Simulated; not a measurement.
**Cu: one candidate structure**

Where does Cu go from the start given, samarium (9R) type (R-3m, No. 166)?

Computed with an electronic-structure code (DFT PBEsol, scalar-relativistic, plane waves, PAW, unless a step's input says otherwise).

### Step 1. Starting point

It takes space group R-3m (No. 166, trigonal). The conventional cell has a = 2.671 Å, b = 2.671 Å, c = 19.366 Å, α = 90.00°, β = 90.00°, γ = 120.00°. Cu (site symmetry -3m) has 12 Cu at 2.65 to 2.67 Å as nearest neighbours. Around Cu (site symmetry 3m) lie 12 Cu at 2.65 to 2.67 Å.

As a file:

```
Cu
1.0
     1.33571    0.77117    6.45542
    -1.33571    0.77117    6.45542
     0.00000   -1.54235    6.45542
Cu
3
Direct
  0.00000 0.00000 0.00000
  0.22222 0.22222 0.22222
  0.77778 0.77778 0.77778
```

### Step 2. Probe: one point at the start

input.yaml reads:

```yaml
crystal:
  lattice:
    - [1.3357136028, 0.7711746081, 6.4554200298]
    - [-1.3357136028, 0.7711746081, 6.4554200298]
    - [0.0, -1.5423492163, 6.4554200298]
  atoms:
    - { symbol: Cu, position: [0.0, 0.0, 0.0] }
    - { symbol: Cu, position: [0.22222, 0.22222, 0.22222] }
    - { symbol: Cu, position: [0.77778, 0.77778, 0.77778] }
basis:
  ecutwfc: 420
kpoints:
  mp_grid: { grid: [9, 9, 9] }
hamiltonian:
  xc: pbesol
scf:
  occupations: { method: gaussian, width: 0.1 }
  lower_state_search: "off"
output:
  forces: true
  stress: true
  eigenvalues: true
```

The log of the run, cut to the lines that bear on the results:

```text
Warning: RAYON_NUM_THREADS=1 ignored (pool sized by the plan → 1); use --threads N
[...]
Pseudopotentials: kind: paw
Pseudopotential: Cu, paw, valence charge 19, recommended cutoff 420 eV (normal), Cu.paw
Functional definition: PBEsol
[...]
Crystal: 3 atoms, lattice volume = 39.897 Å³
Basis set: ecut = 420 eV, 789 PW (Γ), FFT grids on a1−a3, a2−a3, a3, exchange–correlation on 36×36×90 points (8 copies of the dense FFT grid, shifted against one another)
Bands: 35, of which v1, the nominal top of the filled ones, is band 29 counted from 1 (28 counted from 0)
Symmetry: 12 space group operations
Space group: R-3m (ITA 166), of the structure as read, at distance tolerance 3.4e-5 Å
k-points: 85 of 729
[...]
SCF iter   1: F=—  HF=-19765.953915 eV  |F-HF|=—  |Δ(HF+E_count)|=         —  Δρ=2.13e-2  dr2=9.73e-2  ethr=1.77e-3  ⟨swp⟩=5.3  Hψ=9891  notcnv=0  defer=28
[...]
SCF iter   7: F=-19765.933006 eV  HF=-19765.933006 eV  |F-HF|=1.87e-8  |Δ(HF+E_count)|=   1.07e-7  Δρ=9.36e-6  dr2=3.00e-8  ethr=1.75e-10  ⟨swp⟩=6.6  Hψ=13216  notcnv=0
[...]
SCF converged after 7 iterations
Free energy (F): -19765.933006 eV
[...]
E sigma→0 (E₀):  -19765.930837 eV
Entropy (-TS):   -0.004338 eV (-1.446 meV/atom)
Fermi energy:    14.275934 eV
[...]
--- Forces (eV/Å), atoms counted from 1 ---
  atom   1  Cu     0.00000000    -0.00000000     0.00000000
  atom   2  Cu    -0.00000000    -0.00000000     0.01662613
  atom   3  Cu     0.00000000     0.00000000    -0.01662613
[...]
--- Stress (GPa, compression-positive) ---
      -19.146390      -0.000000      -0.000000
       -0.000000     -19.146390      -0.000000
       -0.000000      -0.000000     -15.934808
  P = ⅓ Tr σ = -18.0759 GPa (-180.759 kbar)
--- Band table (eV; the first three rows and the last of 85) ---
[...]
```

It took 5.7 s on 1 thread of an Arm CPU, shared host; peak memory 0.35 GiB.

The probe gives pressure -18.1 GPa, largest force 0.02 eV/Å, gap on this mesh none (metal). Stress or forces are large, so a loose relaxation on a coarse mesh comes first.

### Step 3. A loose first relaxation

Changes to input.yaml since step 2:

```diff
@@ -22 +22,6 @@
   eigenvalues: true
+relax:
+  adjacent_minimum: "off"
+  f_tol: 0.04
+  max_steps: 70
+  cell: { stress_tol: 0.4 }
```

The log of the run:

```text
Warning: RAYON_NUM_THREADS=1 ignored (pool sized by the plan → 1); use --threads N
basis.fft_grid_basis auto: the FFT boxes are laid along the combinations [[1, 0, -1], [0, 1, -1], [0, 0, 1]] of the cell's own vectors, 2.671, 2.671 and 6.637 Å long. The dense box has 18×18×45 points. Along the cell's own vectors, as sized, it would have 45×45×45, 6.25 times as many. Of the 12 symmetry operations that the crystal satisfies within crystal.symmetry.tolerance (time reversal apart; of a slab, those that keep its plane) the dense box along the cell's own vectors carries 12, and the one as laid loses 8 of those. basis.fft_grid_basis: typed keeps the cell's own vectors: state it where this run's energies or levels are differenced outside the engine with another run's, or held beside a run that keeps those vectors.
Engine: dft, aarch64-unknown-linux-gnu
[... 3 set-up lines as earlier in the session ...]
  exchange = pbesol_x
  correlation = pbesol_c
Crystal: 3 atoms, lattice volume = 39.897 Å³
Basis set: ecut = 420 eV, 789 PW (Γ), FFT grids on a1−a3, a2−a3, a3, exchange–correlation on 36×36×90 points (8 copies of the dense FFT grid, shifted against one another)
Bands: 35, of which v1, the nominal top of the filled ones, is band 29 counted from 1 (28 counted from 0)
[... 2 set-up lines as earlier in the session ...]
k-points: 85 of 729
Non-local potential: Cu, projectors of the file, l = 0: 3, l = 1: 2, l = 2: 3, l = 3: 1
PAW form: soft (Blöchl's): semilocal exchange-correlation on the pseudo side does not see the compensation charge
PAW frozen core: Cu, regenerated for the run's functional, and the local potential with it (the file was generated under x = pbe(κ = 0.804, μ = 0.2195149727645171), c = pbe(β = 0.06672455060314922))
PAW one-centre angular grid: Cu, 590 points (default); XC on 64 Gauss nodes
Initial density: superposition of atomic densities (neutral atoms: chi_scale 0, normalization atom), corrected by the library's trained network
Initial wavefunctions: pseudopotential atomic-orbital guess
Functional: x = pbesol(κ = 0.804, μ = 0.12345679012345678), c = pbesol(β = 0.046)
SCF iter   1: F=—  HF=-19765.953915 eV  |F-HF|=—  |Δ(HF+E_count)|=         —  Δρ=2.13e-2  dr2=9.73e-2  ethr=1.77e-3  ⟨swp⟩=5.3  Hψ=9891  notcnv=0  defer=28
preconditioner: auto → Kerker (q_TF=auto, 2.895 Å⁻¹)  [metal: Δε(μ)=0.018 eV  Ē_g=10.131 eV  σ=0.100 eV  W_gap=0.10  n_scr=16 (ndim 8)  ℏωp=33.8 eV  f_vac=0.000  D(μ)=0.86/eV (n_scr^D=4)]
SCF iter   2: F=—  HF=-19765.934272 eV  |F-HF|=—  |Δ(HF+E_count)|=   1.96e-2  Δρ=2.56e-3  dr2=1.83e-3  ethr=1.71e-4  ⟨swp⟩=2.0  Hψ=5128  notcnv=0  defer=120
SCF iter   3: F=—  HF=-19765.933508 eV  |F-HF|=—  |Δ(HF+E_count)|=   7.64e-4  Δρ=2.29e-3  dr2=1.51e-3  ethr=3.21e-6  ⟨swp⟩=2.7  Hψ=4477  notcnv=0  defer=120
SCF iter   4: F=—  HF=-19765.932973 eV  |F-HF|=—  |Δ(HF+E_count)|=   5.35e-4  Δρ=2.33e-4  dr2=1.11e-5  ethr=2.65e-6  ⟨swp⟩=2.6  Hψ=4219  notcnv=0  defer=120
SCF iter   5: F=—  HF=-19765.933006 eV  |F-HF|=—  |Δ(HF+E_count)|=   3.36e-5  Δρ=6.62e-5  dr2=1.34e-6  ethr=1.96e-8  ⟨swp⟩=2.0  Hψ=5290  notcnv=0  defer=120
SCF iter   6: F=—  HF=-19765.933006 eV  |F-HF|=—  |Δ(HF+E_count)|=   1.42e-7  Δρ=4.20e-5  dr2=4.37e-7  ethr=2.36e-9  ⟨swp⟩=2.0  Hψ=4132  notcnv=0  defer=120
SCF iter   7: F=-19765.933006 eV  HF=-19765.933006 eV  |F-HF|=1.87e-8  |Δ(HF+E_count)|=   1.07e-7  Δρ=9.36e-6  dr2=3.00e-8  ethr=1.75e-10  ⟨swp⟩=6.6  Hψ=13216  notcnv=0
SCF 1 converged in 7 iterations: F = -19765.933006 eV  dr2 = 3.00e-8
relax step   1: F+E_penalty+E_count = -19765.93300610 eV  Δ(F+E_penalty+E_count) = +0.000e0 eV  max|allowed force component| = 1.663e-2 eV/Å  Δτ_max = 0.0000 Å  P = -18.076 GPa  Ω = 39.897 Å³  (7 SCF iters, dr2 threshold 1.00e-7 eV, accepted)
Crystal: 3 atoms, lattice volume = 35.770 Å³
Basis set: ecut = 420 eV, 723 PW (Γ), FFT grids on a1−a3, a2−a3, a3, exchange–correlation on 36×36×90 points (8 copies of the dense FFT grid, shifted against one another)
Initial density: handed on by an earlier stage of this run
Initial wavefunctions: those handed on with the density
iter 1 solved again at ethr=7.25e-4 eV; its pass at ethr=3.10e-3 eV (dr2=4.13e-1 eV) is discarded
SCF iter   1: F=—  HF=-19766.379401 eV  |F-HF|=—  |Δ(HF+E_count)|=         —  Δρ=4.29e-2  dr2=4.15e-1  ethr=7.25e-4  ⟨swp⟩=1.0  Hψ=13155  notcnv=0
preconditioner: auto → Kerker (q_TF=auto, 2.949 Å⁻¹)  [metal: Δε(μ)=0.073 eV  Ē_g=10.929 eV  σ=0.100 eV  W_gap=0.37  n_scr=16 (ndim 8)  ℏωp=35.7 eV  f_vac=0.000  D(μ)=0.74/eV (n_scr^D=2)]
SCF iter   2: F=—  HF=-19766.305737 eV  |F-HF|=—  |Δ(HF+E_count)|=   7.37e-2  Δρ=1.00e-2  dr2=3.10e-2  ethr=7.25e-4  ⟨swp⟩=2.0  Hψ=4555  notcnv=0
SCF iter   3: F=—  HF=-19766.293746 eV  |F-HF|=—  |Δ(HF+E_count)|=   1.20e-2  Δρ=6.15e-3  dr2=1.18e-2  ethr=5.44e-5  ⟨swp⟩=2.5  Hψ=4712  notcnv=0
SCF iter   4: F=—  HF=-19766.291670 eV  |F-HF|=—  |Δ(HF+E_count)|=   2.08e-3  Δρ=1.33e-3  dr2=2.81e-4  ethr=2.07e-5  ⟨swp⟩=2.0  Hψ=3778  notcnv=0
SCF iter   5: F=—  HF=-19766.292235 eV  |F-HF|=—  |Δ(HF+E_count)|=   5.66e-4  Δρ=2.60e-4  dr2=1.62e-5  ethr=4.93e-7  ⟨swp⟩=2.0  Hψ=5335  notcnv=0
SCF iter   6: F=—  HF=-19766.292238 eV  |F-HF|=—  |Δ(HF+E_count)|=   2.18e-6  Δρ=1.40e-4  dr2=4.85e-6  ethr=2.84e-8  ⟨swp⟩=2.3  Hψ=4791  notcnv=0
SCF iter   7: F=—  HF=-19766.292237 eV  |F-HF|=—  |Δ(HF+E_count)|=   7.93e-7  Δρ=5.24e-5  dr2=6.13e-7  ethr=8.52e-9  ⟨swp⟩=2.0  Hψ=4199  notcnv=0
SCF iter   8: F=-19766.292237 eV  HF=-19766.292237 eV  |F-HF|=1.53e-8  |Δ(HF+E_count)|=   1.05e-7  Δρ=1.12e-5  dr2=3.33e-8  ethr=5.26e-10  ⟨swp⟩=6.5  Hψ=11858  notcnv=0
SCF 2 converged in 8 iterations: F = -19766.292237 eV  dr2 = 3.33e-8
relax step   2: F+E_penalty+E_count = -19766.29223661 eV  Δ(F+E_penalty+E_count) = -3.592e-1 eV  max|allowed force component| = 1.108e-2 eV/Å  Δτ_max = 0.0009 Å  P = -7.832 GPa  Ω = 35.770 Å³  energy of the carried Pulay correction = +2.309e-3 eV  (8 SCF iters, dr2 threshold 3.00e-7 eV, accepted)
Crystal: 3 atoms, lattice volume = 33.129 Å³
Basis set: ecut = 420 eV, 621 PW (Γ), FFT grids on a1−a3, a2−a3, a3, exchange–correlation on 36×36×90 points (8 copies of the dense FFT grid, shifted against one another)
iter 1 solved again at ethr=3.29e-4 eV; its pass at ethr=3.10e-3 eV (dr2=1.87e-1 eV) is discarded
SCF iter   1: F=—  HF=-19766.373682 eV  |F-HF|=—  |Δ(HF+E_count)|=         —  Δρ=3.01e-2  dr2=1.89e-1  ethr=3.29e-4  ⟨swp⟩=1.2  Hψ=13292  notcnv=0
preconditioner: auto → Kerker (q_TF=auto, 2.987 Å⁻¹)  [metal: Δε(μ)=0.040 eV  Ē_g=11.712 eV  σ=0.100 eV  W_gap=0.22  n_scr=10 (ndim 8)  ℏωp=37.1 eV  f_vac=0.000  D(μ)=0.68/eV (n_scr^D=2)]
SCF iter   2: F=—  HF=-19766.338757 eV  |F-HF|=—  |Δ(HF+E_count)|=   3.49e-2  Δρ=7.11e-3  dr2=1.41e-2  ethr=3.29e-4  ⟨swp⟩=2.0  Hψ=4525  notcnv=0
SCF iter   3: F=—  HF=-19766.332781 eV  |F-HF|=—  |Δ(HF+E_count)|=   5.98e-3  Δρ=4.48e-3  dr2=5.60e-3  ethr=2.48e-5  ⟨swp⟩=2.5  Hψ=4761  notcnv=0  defer=1
SCF iter   4: F=—  HF=-19766.331900 eV  |F-HF|=—  |Δ(HF+E_count)|=   8.81e-4  Δρ=1.04e-3  dr2=1.39e-4  ethr=9.83e-6  ⟨swp⟩=2.0  Hψ=3922  notcnv=0  defer=1
SCF iter   5: F=—  HF=-19766.332221 eV  |F-HF|=—  |Δ(HF+E_count)|=   3.22e-4  Δρ=1.83e-4  dr2=7.77e-6  ethr=2.44e-7  ⟨swp⟩=2.0  Hψ=5402  notcnv=0  defer=1
SCF iter   6: F=—  HF=-19766.332225 eV  |F-HF|=—  |Δ(HF+E_count)|=   3.97e-6  Δρ=9.86e-5  dr2=2.28e-6  ethr=1.36e-8  ⟨swp⟩=2.4  Hψ=4651  notcnv=0  defer=1
SCF iter   7: F=-19766.332224 eV  HF=-19766.332225 eV  |F-HF|=3.33e-7  |Δ(HF+E_count)|=   3.97e-7  Δρ=3.79e-5  dr2=2.92e-7  ethr=5.26e-10  ⟨swp⟩=4.8  Hψ=12853  notcnv=0
SCF 3 converged in 7 iterations: F = -19766.332224 eV  dr2 = 2.92e-7
relax step   3: F+E_penalty+E_count = -19766.33222449 eV  Δ(F+E_penalty+E_count) = -3.999e-2 eV  max|allowed force component| = 7.721e-3 eV/Å  Δτ_max = 0.0014 Å  P = +4.223 GPa  Ω = 33.129 Å³  energy of the carried Pulay correction = +3.923e-3 eV  (7 SCF iters, dr2 threshold 3.00e-7 eV, accepted)
Crystal: 3 atoms, lattice volume = 33.915 Å³
Basis set: ecut = 420 eV, 663 PW (Γ), FFT grids on a1−a3, a2−a3, a3, exchange–correlation on 36×36×90 points (8 copies of the dense FFT grid, shifted against one another)
iter 1 solved again at ethr=3.30e-5 eV; its pass at ethr=3.10e-3 eV (dr2=1.88e-2 eV) is discarded
SCF iter   1: F=—  HF=-19766.346672 eV  |F-HF|=—  |Δ(HF+E_count)|=         —  Δρ=9.36e-3  dr2=1.89e-2  ethr=3.30e-5  ⟨swp⟩=1.0  Hψ=12920  notcnv=0
preconditioner: auto → Kerker (q_TF=auto, 2.975 Å⁻¹)  [metal: Δε(μ)=0.019 eV  Ē_g=11.673 eV  σ=0.100 eV  W_gap=0.11  n_scr=16 (ndim 8)  ℏωp=36.6 eV  f_vac=0.000  D(μ)=0.80/eV (n_scr^D=4)]
SCF iter   2: F=—  HF=-19766.343169 eV  |F-HF|=—  |Δ(HF+E_count)|=   3.50e-3  Δρ=2.14e-3  dr2=1.35e-3  ethr=3.30e-5  ⟨swp⟩=2.6  Hψ=4297  notcnv=0
SCF iter   3: F=—  HF=-19766.342563 eV  |F-HF|=—  |Δ(HF+E_count)|=   6.06e-4  Δρ=1.42e-3  dr2=5.85e-4  ethr=2.37e-6  ⟨swp⟩=2.9  Hψ=4463  notcnv=0
SCF iter   4: F=—  HF=-19766.342476 eV  |F-HF|=—  |Δ(HF+E_count)|=   8.66e-5  Δρ=3.56e-4  dr2=1.56e-5  ethr=1.03e-6  ⟨swp⟩=2.0  Hψ=3950  notcnv=0
SCF iter   5: F=—  HF=-19766.342512 eV  |F-HF|=—  |Δ(HF+E_count)|=   3.63e-5  Δρ=6.35e-5  dr2=1.17e-6  ethr=2.74e-8  ⟨swp⟩=2.0  Hψ=5417  notcnv=0
SCF iter   6: F=-19766.342512 eV  HF=-19766.342512 eV  |F-HF|=1.72e-7  |Δ(HF+E_count)|=   1.93e-8  Δρ=2.53e-5  dr2=1.51e-7  ethr=5.26e-10  ⟨swp⟩=5.0  Hψ=12016  notcnv=0
SCF 4 converged in 6 iterations: F = -19766.342512 eV  dr2 = 1.51e-7
relax step   4: F+E_penalty+E_count = -19766.34251228 eV  Δ(F+E_penalty+E_count) = -1.029e-2 eV  max|allowed force component| = 6.398e-4 eV/Å  Δτ_max = 0.0005 Å  P = +0.013 GPa  Ω = 33.915 Å³  energy of the carried Pulay correction = +3.431e-3 eV  (6 SCF iters, dr2 threshold 3.00e-7 eV, accepted)
Initial wavefunctions: pseudopotential atomic-orbital guess (no wavefunctions were taken with the density)
iter 1 solved again at ethr=2.25e-8 eV; its pass at ethr=3.10e-3 eV (dr2=1.29e-5 eV) is discarded
SCF iter   1: F=—  HF=-19766.337520 eV  |F-HF|=—  |Δ(HF+E_count)|=         —  Δρ=4.08e-4  dr2=1.02e-5  ethr=2.25e-8  ⟨swp⟩=3.0  Hψ=18427  notcnv=0
preconditioner: auto → Kerker (q_TF=auto, 2.975 Å⁻¹)  [metal: Δε(μ)=0.044 eV  Ē_g=11.626 eV  σ=0.100 eV  W_gap=0.24  n_scr=16 (ndim 8)  ℏωp=36.6 eV  f_vac=0.000  D(μ)=0.78/eV (n_scr^D=4)]
SCF iter   2: F=—  HF=-19766.337526 eV  |F-HF|=—  |Δ(HF+E_count)|=   5.59e-6  Δρ=4.14e-4  dr2=3.06e-5  ethr=1.78e-8  ⟨swp⟩=2.0  Hψ=5417  notcnv=0
SCF iter   3: F=—  HF=-19766.337524 eV  |F-HF|=—  |Δ(HF+E_count)|=   1.71e-6  Δρ=1.11e-4  dr2=1.90e-6  ethr=1.78e-8  ⟨swp⟩=2.2  Hψ=3893  notcnv=0
SCF iter   4: F=—  HF=-19766.337525 eV  |F-HF|=—  |Δ(HF+E_count)|=   6.22e-7  Δρ=1.13e-5  dr2=1.84e-8  ethr=3.33e-9  ⟨swp⟩=2.0  Hψ=4397  notcnv=0
SCF iter   5: F=—  HF=-19766.337525 eV  |F-HF|=—  |Δ(HF+E_count)|=   1.56e-7  Δρ=2.50e-6  dr2=8.23e-10  ethr=3.24e-11  ⟨swp⟩=2.0  Hψ=5419  notcnv=0
SCF iter   6: F=-19766.337525 eV  HF=-19766.337525 eV  |F-HF|=2.95e-10  |Δ(HF+E_count)|=   5.82e-9  Δρ=9.44e-7  dr2=2.21e-10  ethr=1.44e-12  ⟨swp⟩=4.0  Hψ=10408  notcnv=0
SCF 5 converged in 6 iterations: F = -19766.337525 eV  dr2 = 2.21e-10
relax step   5: F+E_penalty+E_count = -19766.33752501 eV  Δ(F+E_penalty+E_count) = +4.987e-3 eV  max|allowed force component| = 5.770e-4 eV/Å  Δτ_max = 0.0000 Å  P = +0.075 GPa  Ω = 33.915 Å³  stress off target by 8.35e-2 GPa  SCF on the basis re-selected at this cell (its energy is not comparable with the rows above)  (6 SCF iters)
basis re-selected at this cell: Δ(F+E_penalty+E_count) = +4.987e-3 eV, ΔP = +0.062 GPa vs the last step (what re-selecting the basis moved, of the pressure what is left beyond the Pulay correction that the steps carried, after the strain that the cell walked since its last selection, with what the two solves' SCF thresholds leave and, on support functions, any second-order correction that the steps lacked; it is no measure of the basis error at this ecutwfc). This SCF's stress stands 8.35e-2 GPa from its target on what of the cell is left free (relax.cell.stress_tol is 4.00e-1 GPa) and its largest allowed force component is 5.77e-4 eV/Å (relax.f_tol is 4.00e-2 eV/Å): within both
SCF converged after 6 iterations
Free energy (F): -19766.337525 eV
Harris-Foulkes:  -19766.337525 eV  (|F-HF|=2.95e-10)
Internal energy: -19766.333616 eV  (E = F + TS)
E sigma→0 (E₀):  -19766.335571 eV
Entropy (-TS):   -0.003909 eV (-1.303 meV/atom)
Fermi energy:    17.607313 eV
--- Per-component energies (eV) ---
  E_band       = -1035.733988
  E_kinetic    = 901.992518
  E_local      = -11906.746295  (includes V_loc(G=0)·N_el)
  E_nonlocal   = 1173.157699
  E_hartree    = 5244.419976
  E_xc         = -268.244194
  E_vxc        = -347.721597  (∫ρ·V_xc dr)
  E_paw        = -4877.381705  (= ΣΔE_a)
  E_vpaw       = -1345.256856  (= ΣTr[D̂ρ^β])
  E_aug_tail   = 0.000719  (compensation charges beyond the density's cutoff)
  E_ewald      = -10034.150941
  E_core_change = 0.618607  (= ΣΔE_core)
  E_smearing   = -0.003909  (= −TS)
  E_closure    = -0.000000  (closes the sum)
  Σ components = -19766.337525   (vs F -19766.337525, Δ=0.00e0)
--- Forces (eV/Å), atoms counted from 1 ---
  atom   1  Cu    -0.00000000     0.00000000    -0.00000000
  atom   2  Cu    -0.00000000    -0.00000000     0.00057695
  atom   3  Cu     0.00000000     0.00000000    -0.00057695
  max |Σ_I F_I| component: 2.31e-18 eV/Å
--- Stress (GPa, compression-positive) ---
        0.083482       0.000000       0.000000
        0.000000       0.083482       0.000000
       -0.000000       0.000000       0.057532
  P = ⅓ Tr σ = 0.0748 GPa (0.748 kbar)
--- Band table (eV; the first three rows and the last of 85) ---
  k-point 0: bands = ["-94.8158", "-94.8048", "-94.8017", "-52.3561", "-52.3548", "-52.2841", "-52.2841", "-52.2817", "-52.2817", "-52.2688", "-52.2688", "-52.2615", "7.7568", "11.1805", "11.1864", "14.3295", "14.3311", "14.3603", "14.3908", "14.3908", "14.4834", "14.4834", "14.6003", "14.6003", "15.1349", "15.1349", "15.6427", "15.6427", "15.7370", "15.7370", "26.1570", "26.1803", "39.5143", "39.8192", "40.7187"]
  k-point 1: bands = ["-94.8140", "-94.8037", "-94.8005", "-52.3575", "-52.3502", "-52.2953", "-52.2910", "-52.2876", "-52.2850", "-52.2812", "-52.2711", "-52.2635", "8.1760", "11.3409", "11.6659", "13.9566", "14.0509", "14.2781", "14.3244", "14.5239", "14.5832", "14.6165", "14.6313", "14.7150", "15.0484", "15.0696", "15.6586", "15.7395", "15.9229", "16.1674", "25.9459", "27.0178", "35.2357", "36.5612", "37.9386"]
  k-point 2: bands = ["-94.8092", "-94.8009", "-94.7974", "-52.3576", "-52.3513", "-52.3202", "-52.3145", "-52.3057", "-52.2961", "-52.2932", "-52.2771", "-52.2691", "9.3734", "11.9711", "12.5355", "13.5727", "13.6605", "14.0255", "14.2629", "14.4795", "14.6914", "14.6919", "14.9495", "15.0171", "15.0537", "15.1819", "15.6802", "15.7509", "16.3792", "17.1909", "26.3251", "28.4518", "29.8624", "31.6845", "35.2753"]
  k-point 84: bands = ["-94.8112", "-94.8089", "-94.7980", "-52.3816", "-52.3023", "-52.2994", "-52.2981", "-52.2911", "-52.2792", "-52.2785", "-52.2780", "-52.2741", "9.0863", "9.2278", "12.4031", "14.0733", "14.1814", "14.2782", "14.4588", "14.4813", "14.5204", "14.6365", "14.6957", "14.8306", "15.1808", "15.3159", "15.4211", "15.4294", "15.8757", "17.6787", "21.4693", "34.2148", "34.7664", "35.0747", "37.4140"]
--- Relaxed structure (4 steps of the walk, 4 accepted, 1 SCFs on fresh bases) ---
  F+E_penalty+E_count = -19766.33752501 eV   max|allowed force component| = 5.770e-4 eV/Å   (the final SCF, on the basis selected at the relaxed cell)
  cell:  # Å, volume = 33.9153 Å³
    - [1.2550960313798631, 0.7246300315599488, 6.215145260586016]
    - [-1.2550960313798631, 0.7246300315599488, 6.215145260586016]
    - [4.5102622489298546e-33, -1.4492600631680361, 6.215145260580403]
  atoms:
    - { symbol: Cu, position: [1.8661358594377944e-21, 1.8661358594375943e-21, 1.866135859461392e-21] }
    - { symbol: Cu, position: [0.22231071558750554, 0.22231071558750554, 0.22231071558750556] }
    - { symbol: Cu, position: [0.7776892844124946, 0.7776892844124946, 0.7776892844124947] }
```

Run time: 29 s. Hardware: 1 thread of an Arm CPU, shared host; peak memory 0.37 GiB.

Step by step:

| step | E - E(step 1) (eV/cell) | largest force component (eV/Å) | pressure (GPa) | volume (Å³) |
| --- | --- | --- | --- | --- |
| 1 | 0.0000 | 0.0166 | -18.08 | 39.90 |
| 2 | -0.3592 | 0.0111 | -7.83 | 35.77 |
| 3 | -0.3992 | 0.0077 | 4.22 | 33.13 |
| 4 | -0.4095 | 0.0006 | 0.01 | 33.92 |
| 5 | -0.4045 | 0.0006 | 0.07 | 33.92 |

Step 1 is the start. Step 5 repeats the geometry before it on a plane-wave basis chosen anew for that cell, so its energy need not be comparable with the rows above.

Lengths and angles in the start's conventional setting:

|  | before | after | change |
| --- | --- | --- | --- |
| a (Å) | 2.671 | 2.510 | -6.0 % |
| b (Å) | 2.671 | 2.510 | -6.0 % |
| c (Å) | 19.366 | 18.645 | -3.7 % |
| volume (Å³/atom) | 13.30 | 11.31 | -15.0 % |
| shortest distance (Å) | 2.647 | 2.510 | -5.2 % |
| space group (0.01 Å) | R-3m | R-3m | same |

Forces and stress were held to the start's 12 operations: a distortion of lower symmetry was not tested.

[end of part 1 of 2]
